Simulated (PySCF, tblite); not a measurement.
# C5H12AlN: geometry, infrared bands and NMR shifts

Wanted: the infrared bands and NMR shifts of C5H12AlN (`[CH3][AlH][N]1CCCC1`), by calculation.

Computed with tblite 0.8.0 and PySCF 2.14.0, with density-fitted response routines of our own, on a single molecule in the gas phase. Atoms count from 0, in the outputs and in this text.

### Step 1. Starting geometry

19 atoms, charge 0, multiplicity 1; geometry from: force field or distance geometry start.

Bonds of the start (Å): C0–Al1 2.00, Al1–N2 1.89, N2–C3 1.45, C3–C4 1.51, C4–C5 1.51, C5–C6 1.53, C6–N2 1.44, C0–H7 1.10, C0–H8 1.11, C0–H9 1.11, Al1–H10 1.62, C3–H11 1.11, C3–H12 1.12, C4–H13 1.10, C4–H14 1.13, C5–H15 1.09, C5–H16 1.10, C6–H17 1.10, C6–H18 1.09.

### Step 2. Geometry optimisation with GFN2-xTB

The job: settings as JSON, then the geometry in Å.

```
{"job": {"kind": "relax", "xc": "GFN2-xTB", "basis": "xTB"}, "charge": 0, "multiplicity": 1}
C      3.318900     0.394000    -0.282100
Al     1.625000    -0.613800    -0.613900
N      0.036900    -0.359500     0.385200
C     -0.985400    -1.204200    -0.201200
C     -2.190700    -0.335200    -0.466300
C     -1.963700     0.778200     0.535300
C     -0.457800     0.994100     0.368700
H      3.505300     0.602700     0.784300
H      3.347400     1.361800    -0.832000
H      4.178800    -0.190700    -0.664300
H      1.818900    -2.103800    -1.214200
H     -0.632100    -1.692400    -1.138100
H     -1.228300    -1.975800     0.579600
H     -3.125100    -0.875800    -0.271200
H     -2.169800     0.084000    -1.512700
H     -2.508400     1.697500     0.308300
H     -2.167100     0.359500     1.531500
H     -0.117700     1.539800     1.262700
H     -0.295000     1.548800    -0.552100
```

Command:

```
> OMP_NUM_THREADS=1 python probes_run.py task.json out
```

This one command runs all jobs of the session in turn.

Log:

```text
step      E/eV     max force
  0    -565.88154    2.556
  1    -566.10219    1.559
  2    -566.26963    1.176
  3    -566.37572    1.103
  4    -566.44912    0.491
  5    -566.47231    0.436
  6    -566.49504    0.397
  7    -566.51516    0.368
  8    -566.53339    0.364
  9    -566.55099    0.406
 10    -566.57143    0.381
 11    -566.59397    0.450
 12    -566.61543    0.422
 13    -566.63047    0.271
 14    -566.63819    0.167
 15    -566.64260    0.134
 16    -566.64614    0.154
 17    -566.64906    0.119
 18    -566.65143    0.095
 19    -566.65352    0.115
 20    -566.65564    0.117
 21    -566.65756    0.114
 22    -566.65896    0.074
 23    -566.65990    0.067
 24    -566.66067    0.068
 25    -566.66142    0.069
 26    -566.66206    0.057
 27    -566.66256    0.043
 28    -566.66297    0.051
 29    -566.66336    0.045
 30    -566.66372    0.044
 31    -566.66407    0.048
 32    -566.66447    0.057
 33    -566.66494    0.061
 34    -566.66542    0.062
 35    -566.66583    0.060
 36    -566.66618    0.052
 37    -566.66654    0.048
 38    -566.66693    0.050
 39    -566.66721    0.037
 40    -566.66739    0.027
 41    -566.66754    0.029
 42    -566.66776    0.048
 43    -566.66812    0.070
 44    -566.66863    0.073
 45    -566.66931    0.072
 46    -566.67024    0.081
 47    -566.67165    0.106
 48    -566.67387    0.184
 49    -566.67681    0.220
 50    -566.67980    0.160
 51    -566.68204    0.216
 52    -566.68513    0.199
 53    -566.68911    0.164
 54    -566.69498    0.261
 55    -566.69862    0.129
 56    -566.70371    0.177
 57    -566.71074    0.184
 58    -566.71398    0.166
 59    -566.71859    0.266
 60    -566.72019    0.283
 61    -566.72687    0.170
 62    -566.72985    0.175
 63    -566.73251    0.114
 64    -566.73496    0.141
 65    -566.73861    0.140
 66    -566.74153    0.115
 67    -566.74297    0.089
 68    -566.74386    0.066
 69    -566.74450    0.073
 70    -566.74525    0.069
 71    -566.74599    0.058
 72    -566.74673    0.051
 73    -566.74733    0.051
 74    -566.74782    0.048
 75    -566.74832    0.047
 76    -566.74889    0.055
 77    -566.74937    0.066
 78    -566.74973    0.055
 79    -566.75002    0.044
 80    -566.75040    0.041
 81    -566.75080    0.034
 82    -566.75107    0.033
 83    -566.75126    0.036
 84    -566.75145    0.031
 85    -566.75170    0.040
 86    -566.75197    0.034
 87    -566.75225    0.045
 88    -566.75255    0.042
 89    -566.75296    0.055
 90    -566.75357    0.062
 91    -566.75439    0.060
 92    -566.75526    0.056
 93    -566.75611    0.055
 94    -566.75698    0.073
 95    -566.75806    0.096
 96    -566.75929    0.107
 97    -566.76038    0.077
 98    -566.76068    0.106
 99    -566.76126    0.050
100    -566.76145    0.038
101    -566.76164    0.021
102    -566.76175    0.021
103    -566.76187    0.020
104    -566.76194    0.018
105    -566.76201    0.021
106    -566.76213    0.021
107    -566.76227    0.024
108    -566.76238    0.023
109    -566.76245    0.020
110    -566.76252    0.022
111    -566.76263    0.028
112    -566.76279    0.035
113    -566.76299    0.032
114    -566.76315    0.025
115    -566.76326    0.022
116    -566.76336    0.021
117    -566.76346    0.024
118    -566.76354    0.017
119    -566.76360    0.016
120    -566.76364    0.017
121    -566.76369    0.020
122    -566.76376    0.026
123    -566.76384    0.021
124    -566.76390    0.014
125    -566.76394    0.013
126    -566.76397    0.014
127    -566.76400    0.015
128    -566.76404    0.015
129    -566.76410    0.018
130    -566.76419    0.018
131    -566.76432    0.027
132    -566.76447    0.030
133    -566.76462    0.026
134    -566.76478    0.027
135    -566.76499    0.028
136    -566.76529    0.034
137    -566.76563    0.039
138    -566.76589    0.027
139    -566.76603    0.025
140    -566.76614    0.021
141    -566.76622    0.020
142    -566.76629    0.013
143    -566.76632    0.009
```

Along the way: (not every step is listed)

| step | energy from step 0 (eV) | largest force (eV/Å) |
| --- | --- | --- |
| 0 | 0.0000 | 2.5558 |
| 1 | -0.2206 | 1.5587 |
| 2 | -0.3881 | 1.1765 |
| 3 | -0.4942 | 1.1026 |
| 4 | -0.5676 | 0.4909 |
| 5 | -0.5908 | 0.4359 |
| 6 | -0.6135 | 0.3973 |
| 7 | -0.6336 | 0.3679 |
| 8 | -0.6519 | 0.3643 |
| 21 | -0.7760 | 0.1135 |
| 34 | -0.7839 | 0.0615 |
| 47 | -0.7901 | 0.1056 |
| 60 | -0.8387 | 0.2827 |
| 73 | -0.8658 | 0.0513 |
| 86 | -0.8704 | 0.0340 |
| 99 | -0.8797 | 0.0504 |
| 112 | -0.8813 | 0.0345 |
| 125 | -0.8824 | 0.0127 |
| 138 | -0.8844 | 0.0266 |
| 139 | -0.8845 | 0.0251 |
| 140 | -0.8846 | 0.0215 |
| 141 | -0.8847 | 0.0199 |
| 142 | -0.8848 | 0.0127 |
| 143 | -0.8848 | 0.0091 |

Distances of close pairs at the start and the end, largest changes first:

| bond | before (Å) | after (Å) | change (Å) |
| --- | --- | --- | --- |
| Al1–N2 | 1.893 | 1.795 | -0.099 |
| Al1–H10 | 1.618 | 1.542 | -0.076 |
| C4–H14 | 1.127 | 1.089 | -0.038 |
| C3–C4 | 1.509 | 1.540 | +0.031 |
| C4–C5 | 1.515 | 1.541 | +0.026 |
| C3–H12 | 1.124 | 1.100 | -0.024 |
| C3–H11 | 1.114 | 1.093 | -0.021 |
| C0–H8 | 1.113 | 1.096 | -0.018 |

The end geometry stands in the next job.

### Step 3. Vibrational analysis with GFN2-xTB

The job: settings as JSON, then the geometry in Å.

```
{"job": {"kind": "ir", "xc": "GFN2-xTB", "basis": "xTB"}, "charge": 0, "multiplicity": 1}
C      3.261380     0.554158    -0.458453
Al     1.689779    -0.639461    -0.691941
N      0.110272    -0.425694     0.133173
C     -1.018592    -1.325946    -0.036156
C     -2.196024    -0.412599    -0.426446
C     -1.794350     0.972097     0.116327
C     -0.452644     0.718381     0.825102
H      3.581206     0.618680     0.587808
H      3.051737     1.581265    -0.777726
H      4.127282     0.214905    -1.035895
H      1.709954    -1.883134    -1.603297
H     -0.789275    -2.081957    -0.791923
H     -1.244467    -1.835997     0.911729
H     -3.130440    -0.765796     0.007122
H     -2.311065    -0.383583    -1.509198
H     -1.655747     1.678148    -0.702113
H     -2.537726     1.379557     0.799411
H     -0.635775     0.473378     1.881712
H      0.224691     1.572848     0.778468
```

Log:

```text
mode    cm-1     km/mol
  1      34.4      1.96
  2      63.3      0.31
  3      69.4      0.24
  4      92.3      0.20
  5     102.7      0.29
  6     183.1      5.03
  7     318.1      1.16
  8     370.1     21.22
  9     435.5      4.97
 10     499.7     61.31
 11     588.5    132.89
 12     622.2     46.05
 13     635.2      2.56
 14     660.2    177.78
 15     739.1    276.04
 16     840.5     22.93
 17     872.1      0.97
 18     951.3     11.64
 19     975.7     15.53
 20     986.1      0.65
 21    1036.3     75.62
 22    1086.6      1.00
 23    1094.7     14.10
 24    1138.0     41.56
 25    1172.8      3.23
 26    1174.5      3.72
 27    1214.3      2.88
 28    1253.6     33.94
 29    1285.9      3.68
 30    1290.8      3.43
 31    1295.7      8.32
 32    1305.5      1.80
 33    1307.9     22.05
 34    1446.5      1.67
 35    1451.8      1.22
 36    1469.7      0.13
 37    1478.9      0.06
 38    1483.7      0.25
 39    1501.2      0.23
 40    1787.2    344.87
 41    2849.8     15.36
 42    2853.4    154.92
 43    2917.8     21.49
 44    2925.5     24.61
 45    2937.5     34.57
 46    2941.7     29.41
 47    2965.2     42.83
 48    2986.3      3.24
 49    3002.9     75.90
 50    3006.1     63.34
 51    3012.5     55.33
```

The strongest bands and the atoms that carry them (share of the mass-weighted mode):

| cm⁻¹ | km/mol | atoms |
| --- | --- | --- |
| 588 | 132.9 | H7 25 %, H8 23 %, H10 20 %, C0 15 % |
| 660 | 177.8 | H10 34 %, N2 13 % |
| 739 | 276.0 | Al1 25 %, H10 16 % |
| 1036 | 75.6 | N2 29 %, H11 12 %, C3 11 % |
| 1787 | 344.9 | H10 96 % |
| 2853 | 154.9 | H17 53 %, H12 39 % |
| 3003 | 75.9 | H13 44 %, H15 41 % |
| 3006 | 63.3 | H14 50 %, H16 39 % |

### Step 4. Chemical shifts: PBE0/pcSseg-1

The job, as its differences from that of step 3:

```diff
@@ -1,2 +1,2 @@
-{"job": {"kind": "ir", "xc": "GFN2-xTB", "basis": "xTB"}, "charge": 0, "multiplicity": 1}
+{"job": {"kind": "nmr", "xc": "PBE0", "basis": "pcSseg-1"}, "charge": 0, "multiplicity": 1}
 C      3.261380     0.554158    -0.458453
```

Level: GIAO PBE0/pcSseg-1 NMR shielding, non-relativistic, gas phase.

Log:

```text
coarse grid: 15560 points
cycle   1  E = -494.3841527468  dE =  5.485e-01  |g| = 5.262e-01  |ddm| = 3.810e+00
cycle   2  E = -494.3186562867  dE =  6.550e-02  |g| = 7.486e-01  |ddm| = 1.052e+00
cycle   3  E = -494.4536718073  dE = -1.350e-01  |g| = 1.285e-01  |ddm| = 6.811e-01
cycle   4  E = -494.4570016192  dE = -3.330e-03  |g| = 3.898e-02  |ddm| = 1.207e-01
cycle   5  E = -494.4573583953  dE = -3.568e-04  |g| = 6.459e-03  |ddm| = 3.613e-02
cycle   6  E = -494.4573672831  dE = -8.888e-06  |g| = 1.633e-03  |ddm| = 7.348e-03
final grid: 143392 points
cycle   7  E = -494.4975952724  dE = -3.076e-05  |g| = 1.003e-02  |ddm| = 2.803e-02
cycle   8  E = -494.4975760455  dE =  1.923e-05  |g| = 1.342e-02  |ddm| = 1.950e-02
cycle   9  E = -494.4976210121  dE = -4.497e-05  |g| = 1.408e-03  |ddm| = 1.144e-02
cycle  10  E = -494.4976214035  dE = -3.914e-07  |g| = 3.615e-04  |ddm| = 1.204e-03
cycle  11  E = -494.4976214313  dE = -2.778e-08  |g| = 4.542e-05  |ddm| = 3.200e-04
cycle  12  E = -494.4976214317  dE = -4.079e-10  |g| = 1.729e-05  |ddm| = 7.423e-05
converged SCF energy = -494.4976214317

GIAO shielding tensors (ppm)
atom      isotropic    diamagn.    paramagn.     s11        s22        s33       span
  0 C      198.271     252.338     -54.067    197.321    198.259    199.233      1.912
  1 Al     345.369     799.351    -453.982    291.215    343.147    401.745    110.530
  2 N      146.411     326.338    -179.927     55.329    164.639    219.266    163.937
  3 C      131.865     243.527    -111.661     97.164    129.443    168.988     71.824
  4 C      159.234     249.618     -90.384    133.084    167.067    177.551     44.467
  5 C      157.673     249.349     -91.676    131.922    164.229    176.867     44.944
  6 C      132.988     243.885    -110.897     99.763    132.281    166.921     67.158
  7 H       31.783      30.624       1.159     27.019     29.440     38.890     11.870
  8 H       31.886      31.368       0.518     27.092     29.869     38.697     11.605
  9 H       31.853      28.461       3.392     27.557     28.184     39.818     12.262
 10 H       27.154      31.048      -3.894     23.047     26.211     32.205      9.158
 11 H       27.795      30.389      -2.593     22.989     27.390     33.007     10.018
 12 H       28.737      29.672      -0.935     22.466     27.705     36.041     13.575
 13 H       30.118      29.347       0.771     25.215     27.579     37.560     12.345
 14 H       30.181      30.277      -0.096     25.206     28.048     37.289     12.083
 15 H       30.249      30.963      -0.713     25.236     28.260     37.252     12.017
 16 H       30.043      29.789       0.254     25.171     27.584     37.373     12.202
 17 H       28.838      30.395      -1.557     22.833     27.587     36.094     13.261
 18 H       28.065      31.874      -3.809     22.910     28.213     33.072     10.163
```

Run time: 42 s. Hardware: 1 thread of Arm Neoverse N1, shared host; peak memory 0.84 GiB.

The references, computed at this level on geometries of the same kind, shield at (ppm): 1H TMS 31.72, 13C TMS 186.9, 15N NH3 267.7, 27Al AlH4- 490.0. Their shielding less the atom's gives the shift. The references are single molecules in the gas phase, so shifts against H2O, NH3 or PH3 are not on the usual liquid scales. Shifts against hydride references such as AlH4− lie on their own scale. Atoms listed in one row are averaged.

| atoms | environment | σ (ppm) | δ (ppm) |
| --- | --- | --- | --- |
| C3, C6 | sp3 CH2 bonded to N | 132.4 | 54.5 |
| C4, C5 | sp3 CH2 in a ring | 158.5 | 28.5 |
| C0 | methyl carbon bonded to Al | 198.3 | -11.3 |
| H10 | hydrogen on an aluminium bonded to C, N | 27.15 | 4.56 |
| H11, H12, H17, H18 | hydrogen on an sp3 CH2 bonded to N | 28.36 | 3.36 |
| H13, H14, H15, H16 | hydrogen on an sp3 CH2 in a ring | 30.15 | 1.57 |
| H7, H8, H9 | hydrogen on a methyl carbon bonded to Al | 31.84 | -0.12 |
| Al1 | aluminium bonded to C, N, H | 345.4 | 144.6 |
| N2 | nitrogen bonded to 2 C, Al, in a 5-membered ring | 146.4 | 121.3 |

Charges from the same density, by scheme (e):

| atoms | Mulliken | IAO | Hirshfeld | ESP fit |
| --- | --- | --- | --- | --- |
| C0 | -0.73 | -0.79 | -0.28 | -0.72 |
| Al1 | 0.93 | 0.86 | 0.52 | 0.87 |
| N2 | -0.86 | -0.51 | -0.23 | -0.54 |
| C3, C6 | 0.03 | -0.14 | -0.03 | 0.06 |
| C4, C5 | -0.24 | -0.27 | -0.07 | 0.02 |

Mayer bond orders: C0–Al1 0.88, Al1–N2 0.98, N2–C3 0.94, C3–C4 1.02, C4–C5 1.04, C5–C6 1.02, C6–N2 0.95.

Ring of atoms N2, C3, C4, C5, C6: NICS(0) -7.1, NICS(1) -4.5, NICS(1)zz -6.5 ppm.

### Step 5. Summary of results

| quantity | value |
| --- | --- |
| strongest single infrared mode (GFN2-xTB) | 1787 cm⁻¹, 345 km/mol |
| zero-point energy (GFN2-xTB) | 98.2 kcal/mol |
| 13C shifts against TMS (PBE0/pcSseg-1) | 54.5, 28.5, -11.3 ppm |
| 1H shifts against TMS (PBE0/pcSseg-1) | 4.56, 3.36, 1.57, -0.12 ppm |
| 27Al shifts against AlH4- (PBE0/pcSseg-1) | 144.6 ppm |
| 15N shifts against NH3 (PBE0/pcSseg-1) | 121.3 ppm |

**Reading.** Relaxing lowered the energy by 0.885 eV in 143 steps; the bonded pair that moved most is Al1–N2, from 1.893 to 1.795 Å. All 51 modes are real, so the xTB geometry is a minimum. The strongest single mode, at 1787 cm⁻¹, moves mainly H10. GFN2-xTB is a fitted tight-binding method: band positions and strengths are rough. Its intensities can rank the bands wrongly. At PBE0/pcSseg-1: The widest tensor belongs to N2: span 164 ppm, with a paramagnetic part of -180 ppm.
